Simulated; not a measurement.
# NaMn: a trial structure relaxed, part 4 of 4

Aim: relax NaMn from this start, CoSn type (P6/mmm, No. 191), and see where it ends.

DFT PBE, scalar-relativistic, plane waves, PAW.

## Step 5: Changed: eigensolver.kind davidson

Input file input.yaml:

```yaml
crystal:
  lattice:
    - [6.3125177964, 0.0, 0.0]
    - [-3.1562588982, 5.4668007736, 0.0]
    - [0.0, 0.0, 5.2371618163]
  atoms:
    - { symbol: Na, position: [0.5, 0.0, 0.0] }
    - { symbol: Na, position: [0.5, 0.5, 0.0] }
    - { symbol: Na, position: [0.0, 0.5, 0.0] }
    - { symbol: Mn, position: [0.0, 0.0, 0.0], spin: 4.94 }
    - { symbol: Mn, position: [0.3333333333, 0.6666666667, 0.5], spin: 4.94 }
    - { symbol: Mn, position: [0.6666666667, 0.3333333333, 0.5], spin: 4.94 }
basis:
  ecutwfc: 420
kpoints:
  mp_grid: { grid: [6, 6, 8] }
hamiltonian:
  xc: pbe
scf:
  occupations: { method: gaussian, width: 0.1 }
  eigensolver: { kind: davidson }
output:
  forces: true
  eigenvalues: true
  stress: true
magnetization:
  spin_polarized: true
```

Run with:

```bash
$ dft run input.yaml --threads 1 --pin off --max-ram 2560MiB --backend cpu --events-out ev --progress --plain --runs-dir out
```

Log:

```text
Warning: RAYON_NUM_THREADS=1 ignored (pool sized by the plan → 1); use --threads N
Engine: dft, aarch64-unknown-linux-gnu
Pseudopotentials: kind: paw
Pseudopotential: Na, paw, valence charge 9, recommended cutoff 420 eV (normal), Na.paw
Pseudopotential: Mn, paw, valence charge 15, recommended cutoff 420 eV (normal), Mn.paw
Functional definition: PBE
  parameter kappa = 0.804
  parameter beta = 0.06672455060314922
  exchange = pbe_x(kappa = kappa, mu = beta*pi^2/3)
  correlation = pbe_c(beta = beta)
Crystal: 6 atoms, lattice volume = 180.731 Å³
Basis set: ecut = 420 eV, 3557 PW (Γ), exchange–correlation on 90×90×72 points (8 copies of the dense FFT grid, shifted against one another)
Bands: 53, of which v1, the nominal top of the filled ones, is band 36 counted from 1 (35 counted from 0)
Symmetry: 24 space group operations
Space group: P6/mmm (ITA 191), of the structure as read, at distance tolerance 5.7e-5 Å
Magnetic group: BNS 191.233 (UNI 1463), of the structure as read, at distance tolerance 5.7e-5 Å
k-points: 35 of 288
Non-local potential: Na, projectors of the file, l = 0: 3, l = 1: 2, l = 2: 1
Non-local potential: Mn, projectors of the file, l = 0: 3, l = 1: 2, l = 2: 3, l = 3: 1
PAW form: soft (Blöchl's): semilocal exchange-correlation on the pseudo side does not see the compensation charge
PAW one-centre angular grid: Na, 110 points (default); XC on 64 Gauss nodes
PAW one-centre angular grid: Mn, 590 points (default); XC on 64 Gauss nodes
Initial density: superposition of atomic densities (chi_scale 0.1, normalization cell)
Starting moments: Σ|m| = 14.82 μB on 3 of 6 sites
Initial wavefunctions: pseudopotential atomic-orbital guess
Functional: x = pbe(κ = 0.804, μ = 0.2195149727645171), c = pbe(β = 0.06672455060314922)
iter 1 solved again at ethr=1.68e-3 eV; its pass at ethr=1.00e-1 eV (dr2=1.21e0 eV) is discarded
SCF iter   1: F=—  HF=-16147.455619 eV  |F-HF|=—  |Δ(HF+E_count)|=         —  Δρ=2.17e-2 (↑7.97e-3 ↓2.17e-2)  dr2=1.15e0  dr2_m=1.15e-1  M=13.981 μB ∫|m|=14.237 μB  β_m=0.30  ethr=1.68e-3  ⟨swp⟩=5.0  Hψ=19986  notcnv=0  reapply=1
Mixer restart at iter 1: flushing history
preconditioner: auto → Kerker (q_TF=auto, 2.340 Å⁻¹)  [metal: Δε(μ)=0.009 eV  Ē_g=5.193 eV  σ=0.100 eV  W_gap=0.05  n_scr=44 (ndim 8)  ℏωp=13.5 eV  f_vac=0.038  D(μ)=6.87/eV (n_scr^D=58)]
spin=Collinear: Kerker preconditioning applied to the charge; magnetization (m = ρ↑ − ρ↓) channel mixes plain (no charge-response kernel on spin).
SCF iter   2: F=—  HF=-16147.677429 eV  |F-HF|=—  |Δ(HF+E_count)|=   2.22e-1  Δρ=1.39e-2 (↑3.30e-3 ↓1.39e-2)  dr2=3.38e-1  dr2_m=9.46e-2  M=13.959 μB ∫|m|=14.260 μB  β_m=0.47  ethr=1.60e-3  ⟨swp⟩=3.5  Hψ=8323  notcnv=0  defer=1
SCF iter   3: F=—  HF=-16147.915697 eV  |F-HF|=—  |Δ(HF+E_count)|=   2.38e-1  Δρ=6.85e-3 (↑3.31e-3 ↓6.85e-3)  dr2=8.14e-2  dr2_m=3.68e-2  M=13.790 μB ∫|m|=14.199 μB  β_m=0.72  ethr=4.70e-4  ⟨swp⟩=4.1  Hψ=9253  notcnv=0  defer=5
SCF iter   4: F=—  HF=-16147.950870 eV  |F-HF|=—  |Δ(HF+E_count)|=   3.52e-2  Δρ=2.26e-3 (↑1.01e-3 ↓2.26e-3)  dr2=1.42e-2  dr2_m=1.32e-3  M=13.622 μB ∫|m|=14.164 μB  β_m=0.83  ethr=1.13e-4  ⟨swp⟩=4.2  Hψ=10263  notcnv=0  defer=2
SCF iter   5: F=—  HF=-16147.960235 eV  |F-HF|=—  |Δ(HF+E_count)|=   9.37e-3  Δρ=1.04e-3 (↑1.04e-3 ↓9.25e-4)  dr2=6.49e-3  dr2_m=3.13e-4  M=13.653 μB ∫|m|=14.187 μB  β_m=0.81  ethr=1.97e-5  ⟨swp⟩=4.0  Hψ=8806  notcnv=0
SCF iter   6: F=—  HF=-16147.960195 eV  |F-HF|=—  |Δ(HF+E_count)|=   4.06e-5  Δρ=4.53e-4 (↑3.01e-4 ↓4.53e-4)  dr2=2.51e-3  dr2_m=2.32e-5  M=13.664 μB ∫|m|=14.196 μB  β_m=0.90  ethr=9.01e-6  ⟨swp⟩=3.9  Hψ=7758  notcnv=0
SCF iter   7: F=—  HF=-16147.960049 eV  |F-HF|=—  |Δ(HF+E_count)|=   1.46e-4  Δρ=2.19e-4 (↑1.45e-4 ↓2.19e-4)  dr2=5.52e-4  dr2_m=1.88e-5  M=13.658 μB ∫|m|=14.196 μB  β_m=0.95  ethr=3.48e-6  ⟨swp⟩=3.0  Hψ=6713  notcnv=0
SCF iter   8: F=—  HF=-16147.960037 eV  |F-HF|=—  |Δ(HF+E_count)|=   1.19e-5  Δρ=1.00e-4 (↑9.77e-5 ↓1.00e-4)  dr2=1.62e-4  dr2_m=1.26e-6  M=13.656 μB ∫|m|=14.197 μB  β_m=0.98  ethr=7.67e-7  ⟨swp⟩=3.5  Hψ=6801  notcnv=0
iter 9 solved again at ethr=1.30e-8 eV; its pass at ethr=2.25e-7 eV (dr2=9.36e-6 eV) is discarded
SCF iter   9: F=—  HF=-16147.960049 eV  |F-HF|=—  |Δ(HF+E_count)|=   1.19e-5  Δρ=6.70e-5 (↑4.77e-5 ↓6.70e-5)  dr2=9.53e-6  dr2_m=3.10e-6  M=13.657 μB ∫|m|=14.196 μB  β_m=0.87  ethr=1.30e-8  ⟨swp⟩=3.8  Hψ=13897  notcnv=0
SCF iter  10: F=—  HF=-16147.960040 eV  |F-HF|=—  |Δ(HF+E_count)|=   8.57e-6  Δρ=4.04e-5 (↑2.95e-5 ↓4.04e-5)  dr2=7.99e-6  dr2_m=5.28e-7  M=13.657 μB ∫|m|=14.196 μB  β_m=0.94  ethr=1.30e-8  ⟨swp⟩=4.1  Hψ=8857  notcnv=0
SCF iter  11: F=—  HF=-16147.960043 eV  |F-HF|=—  |Δ(HF+E_count)|=   2.50e-6  Δρ=2.44e-5 (↑1.93e-5 ↓2.44e-5)  dr2=3.13e-6  dr2_m=4.09e-8  M=13.657 μB ∫|m|=14.196 μB  β_m=0.92  ethr=1.11e-8  ⟨swp⟩=4.1  Hψ=8184  notcnv=0
SCF iter  12: F=—  HF=-16147.960043 eV  |F-HF|=—  |Δ(HF+E_count)|=   6.86e-7  Δρ=1.11e-5 (↑4.30e-6 ↓1.11e-5)  dr2=2.38e-7  dr2_m=8.39e-8  M=13.657 μB ∫|m|=14.196 μB  β_m=0.96  ethr=4.35e-9  ⟨swp⟩=4.0  Hψ=7677  notcnv=0
SCF iter  13: F=—  HF=-16147.960044 eV  |F-HF|=—  |Δ(HF+E_count)|=   2.12e-7  Δρ=6.96e-6 (↑2.57e-6 ↓6.96e-6)  dr2=1.70e-7  dr2_m=1.16e-8  M=13.657 μB ∫|m|=14.196 μB  β_m=0.98  ethr=3.30e-10  ⟨swp⟩=3.5  Hψ=7043  notcnv=0
SCF iter  14: F=—  HF=-16147.960044 eV  |F-HF|=—  |Δ(HF+E_count)|=   1.23e-8  Δρ=1.50e-6 (↑1.50e-6 ↓7.95e-7)  dr2=8.72e-9  dr2_m=4.34e-10  M=13.657 μB ∫|m|=14.196 μB  β_m=0.99  ethr=2.36e-10  ⟨swp⟩=3.9  Hψ=7472  notcnv=0
SCF iter  15: F=-16147.960044 eV  HF=-16147.960044 eV  |F-HF|=1.80e-10  |Δ(HF+E_count)|=  8.49e-10  Δρ=4.08e-7 (↑2.43e-7 ↓4.08e-7)  dr2=9.85e-10  dr2_m=6.64e-11  M=13.657 μB ∫|m|=14.196 μB  ethr=1.21e-11  ⟨swp⟩=3.7  Hψ=7357  notcnv=0
SCF 1 converged in 15 iterations: F = -16147.960044 eV  dr2 = 9.85e-10
  Residual-converged pass: ⟨swp⟩=2.1  Hψ=5573  notcnv=0  max |occ|·‖R‖ = 6.6e-6 eV (tolerance 6.7e-6 eV)  dr2=9.78e-10  dr2_m=7.05e-11  dr2_onsite=7.50e-11  max |Δocc| = 1.2e-9
the search or the solves at the SCF's close seem to have found levels that the self-consistency loop had missed (the run counts 1). By its estimate they hold under 1e-12 electrons; where the run keeps them, the occupations were computed again with them
SCF converged after 15 iterations
Magnetization: 13.6575 μB (42.8287 up, 29.1713 down)
Absolute magnetization: 14.1964 μB (∫|ρ↑−ρ↓|, with the PAW one-centre terms)
Spin contamination: 0.4020 ħ² per cell (⟨S²⟩ above its minimum at these occupations)
Per-site moments (μB) at R_I (Å): [(-0.042245788943717104, 1.3019567955165778), (-0.0422457889437176, 1.301956795516578), (-0.04224578894371513, 1.3019567955165778), (4.518813663034004, 1.301956795516578), (4.475633965861668, 1.315973447829975), (4.475633965861669, 1.315973447829975)]
Free energy (F): -16147.960044 eV
Harris-Foulkes:  -16147.960044 eV  (|F-HF|=1.80e-10)
Internal energy: -16147.927348 eV  (E = F + TS)
E sigma→0 (E₀):  -16147.943696 eV
Entropy (-TS):   -0.032695 eV (-5.449 meV/atom)
Fermi energy:    4.171052 eV
--- Per-component energies (eV) ---
  E_band       = -1868.414207
  E_kinetic    = 1248.570154
  E_local      = -12509.653427  (includes V_loc(G=0)·N_el)
  E_nonlocal   = 1107.507187
  E_hartree    = 4948.737828
  E_xc         = -441.202291
  E_vxc        = -564.096330  (∫ρ·V_xc dr)
  E_paw        = -4710.716377  (= ΣΔE_a)
  E_vpaw       = -1048.217379  (= ΣTr[D̂ρ^β])
  E_aug_tail   = -0.000054  (compensation charges beyond the density's cutoff)
  E_ewald      = -5791.170369
  E_smearing   = -0.032695  (= −TS)
  E_closure    = 0.000000  (closes the sum)
  Σ components = -16147.960044   (vs F -16147.960044, Δ=0.00e0)
--- Forces (eV/Å), atoms counted from 1 ---
  atom   1  Na     0.00000000    -0.00000000     0.00000000
  atom   2  Na     0.00000000     0.00000000     0.00000000
  atom   3  Na    -0.00000000     0.00000000     0.00000000
  atom   4  Mn     0.00000000     0.00000000     0.00000000
  atom   5  Mn    -0.00000000     0.00000000    -0.00000000
  atom   6  Mn    -0.00000000    -0.00000000     0.00000000
  max |Σ_I F_I| component: 1.16e-17 eV/Å
--- Stress (GPa, compression-positive) ---
        0.003785       0.000000       0.000000
        0.000000       0.003785       0.000000
        0.000000       0.000000      -0.006812
  P = ⅓ Tr σ = 0.0003 GPa (0.003 kbar)
--- Band table (eV; the first three rows and the last of 70) ---
  k-point 0 ↑: bands = ["-78.0778", "-77.9289", "-77.9287", "-48.1276", "-48.1182", "-48.1182", "-46.9249", "-46.7795", "-46.7795", "-46.7048", "-46.7048", "-46.7020", "-46.7020", "-46.6213", "-46.6208", "-20.1551", "-20.0888", "-20.0888", "-20.0440", "-20.0260", "-20.0260", "-20.0173", "-20.0162", "-20.0162", "-0.6427", "0.6929", "0.7933", "0.7933", "0.7938", "0.7938", "0.8704", "0.8978", "0.8978", "0.9035", "0.9035", "0.9061", "0.9745", "0.9745", "1.0859", "1.0859", "3.2219", "3.8609", "4.7897", "5.0352", "5.0352", "5.1002", "5.1002", "7.3805", "7.8575", "9.1273", "10.1580", "10.1580", "10.4026"]
  k-point 1 ↑: bands = ["-78.0778", "-77.9289", "-77.9287", "-48.1276", "-48.1182", "-48.1182", "-46.9249", "-46.7795", "-46.7795", "-46.7048", "-46.7048", "-46.7020", "-46.7020", "-46.6213", "-46.6208", "-20.1550", "-20.0888", "-20.0888", "-20.0441", "-20.0260", "-20.0260", "-20.0173", "-20.0162", "-20.0162", "-0.5569", "0.6992", "0.7734", "0.7734", "0.7845", "0.7845", "0.8744", "0.8950", "0.8950", "0.9226", "0.9228", "0.9228", "0.9830", "0.9830", "1.0831", "1.0831", "2.9557", "3.9138", "4.7282", "5.1074", "5.1074", "5.1666", "5.1666", "7.3583", "7.8963", "8.6780", "9.4309", "9.4309", "10.1653"]
  k-point 2 ↑: bands = ["-78.0778", "-77.9289", "-77.9287", "-48.1276", "-48.1182", "-48.1182", "-46.9249", "-46.7795", "-46.7795", "-46.7048", "-46.7048", "-46.7020", "-46.7020", "-46.6212", "-46.6208", "-20.1549", "-20.0888", "-20.0888", "-20.0445", "-20.0261", "-20.0261", "-20.0173", "-20.0162", "-20.0162", "-0.3046", "0.7104", "0.7373", "0.7373", "0.7647", "0.7647", "0.8867", "0.8957", "0.8957", "0.9502", "0.9502", "0.9628", "1.0023", "1.0023", "1.0749", "1.0749", "2.3073", "4.0760", "4.7649", "5.3103", "5.3103", "5.3457", "5.3457", "6.5036", "7.8170", "8.5070", "8.5070", "9.1527", "9.2535"]
  k-point 34 ↓: bands = ["-73.4650", "-73.3492", "-73.3492", "-48.1360", "-48.1360", "-48.1312", "-42.2982", "-42.2982", "-42.2933", "-42.1974", "-42.1974", "-42.1708", "-42.1686", "-42.1686", "-42.1665", "-20.1190", "-20.1190", "-20.0861", "-20.0548", "-20.0548", "-20.0536", "-20.0520", "-20.0520", "-20.0425", "2.4403", "2.5484", "2.5484", "2.8264", "2.8264", "3.9289", "4.4130", "4.4130", "4.4535", "4.6918", "4.6918", "4.7395", "4.7395", "4.7442", "4.9616", "5.0680", "5.1163", "5.1163", "5.2830", "5.2830", "5.3324", "7.6922", "7.6922", "8.8119", "8.8119", "8.8748", "10.4947", "12.3560", "12.4043"]
```

It took 72 s on 1 thread of Arm Neoverse V1, shared host; peak memory 0.68 GiB.

| run | ending | energy change | pressure (GPa) | gap (eV) | abs. moment (μB) | force (eV/Å) | cycles | time |
| --- | --- | --- | --- | --- | --- | --- | --- | --- |
| step 4 | converged | 0 | 0.0 | 0.00 | 14.20 | 0.00 | - | 3.3 min |
| variant | converged | 0.0 meV/atom | 0.0 | 0.00 | 14.20 | 0.00 | 15 | 72 s |

With the changed solver the energy agrees within 0.5 meV/atom.

## Step 6: Results

This closing draws on all 4 parts. Changes of volume or cell count from the first structure of part 1.

Formation energies count from the elements, computed with the same settings in runs not shown here.

| quantity | value |
| --- | --- |
| cell | a = 6.313 Å, b = 6.313 Å, c = 5.237 Å, α = 90.00°, β = 90.00°, γ = 120.00° |
| space group | P6/mmm (No. 191) |
| volume | 30.12 Å³/atom |
| gap on the mesh | none (metal) |
| formation energy from the elements | +1.314 eV/atom |
| largest moment | 4.52 μB |

What this shows: The space group stayed P6/mmm, and from the first guess the volume went from 16.10 to 30.12 Å³/atom. The formation energy of +1.31 eV/atom is positive, so the elements lie lower than this structure; another structure of the compound can lie lower.
